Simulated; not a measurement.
# C2H7AlCl2: the cost of one run

The runs use an electronic-structure code, Gaussian basis; PBE0-D4, def2-SVP first, then def2-TZVP.

152 further runs of the same task are left out: 152 set aside as unsound or not needed.

## 1. The system as given

The guess: 12 atoms, charge 0, spin multiplicity 1.

Atoms are counted from 1 here; the program's logs count them from 0.

Bond lengths: Al1–Cl2 2.312 Å, Al1–C3 1.986 Å, Al1–Cl4 2.041 Å, Al1–H5 1.845 Å, Al1–C6 2.087 Å, Cl2–H5 1.406 Å, C3–H7 1.093 Å, C3–H8 1.095 Å, C3–H9 1.093 Å, C6–H10 1.093 Å, C6–H11 1.095 Å, C6–H12 1.099 Å. Angles: Cl2–Al1–C3 104.3°, Cl2–Al1–Cl4 106.3°, Cl2–Al1–H5 37.5°, Cl2–Al1–C6 89.7°, C3–Al1–Cl4 122.9°, C3–Al1–H5 116.6°, C3–Al1–C6 115.5°, Cl4–Al1–H5 117.1°, Cl4–Al1–C6 111.7°, H5–Al1–C6 52.2°, Al1–Cl2–H5 52.9°, Al1–C3–H7 112.3°, Al1–C3–H8 113.3°, Al1–C3–H9 112.5°, H7–C3–H8 105.6°, H7–C3–H9 106.3°, H8–C3–H9 106.3°, Al1–H5–Cl2 89.6° and more.

As a file:

```xyz
12

Al    0.5721   -0.0890    0.4318
Cl   -0.4320    1.4592    1.8245
C     1.1572    0.9727   -1.1407
Cl    1.8675   -1.1532    1.5960
H    -1.0489    0.3717    1.1817
C    -1.2582   -1.0689    0.2221
H     1.7095    0.3692   -1.8661
H     1.8229    1.8021   -0.8797
H     0.3170    1.4131   -1.6832
H    -2.1107   -0.5942   -0.2713
H    -1.6536   -1.6360    1.0719
H    -0.9428   -1.8468   -0.4871
```

Distances that are to change: Al1–C6 2.09 Å, Cl2–H5 1.41 Å, Al1–Cl2 2.31 Å, H5–C6 1.74 Å.

## 2. Relaxing the guess with the reacting distances held

hold/in.yaml

```yaml
crystal:
  periodic: [false, false, false]
  atoms:
    - {symbol: Al, position_ang: [0.572100, -0.089000, 0.431800]}
    - {symbol: Cl, position_ang: [-0.432000, 1.459200, 1.824500]}
    - {symbol: C, position_ang: [1.157200, 0.972700, -1.140700]}
    - {symbol: Cl, position_ang: [1.867500, -1.153200, 1.596000]}
    - {symbol: H, position_ang: [-1.048900, 0.371700, 1.181700]}
    - {symbol: C, position_ang: [-1.258200, -1.068900, 0.222100]}
    - {symbol: H, position_ang: [1.709500, 0.369200, -1.866100]}
    - {symbol: H, position_ang: [1.822900, 1.802100, -0.879700]}
    - {symbol: H, position_ang: [0.317000, 1.413100, -1.683200]}
    - {symbol: H, position_ang: [-2.110700, -0.594200, -0.271300]}
    - {symbol: H, position_ang: [-1.653600, -1.636000, 1.071900]}
    - {symbol: H, position_ang: [-0.942800, -1.846800, -0.487100]}
basis:
  gaussian: {orbitals: def2-SVP}
hamiltonian: {xc: pbe0, dispersion: d4}
relax: {f_tol: 0.04, max_steps: 150, escape_saddle: false, constraints: [{distance: [0, 5]}, {distance: [1, 4]}, {distance: [0, 1]}, {distance: [4, 5]}]}
```

The run is started by

```
$ dft run in.yaml --threads 8 --pin off --events-out ev --progress --plain --max-ram 19148MiB
```

**Question.** How long does this run take on 8 threads of Intel Xeon Platinum 8488C, shared host?

About 9 s.
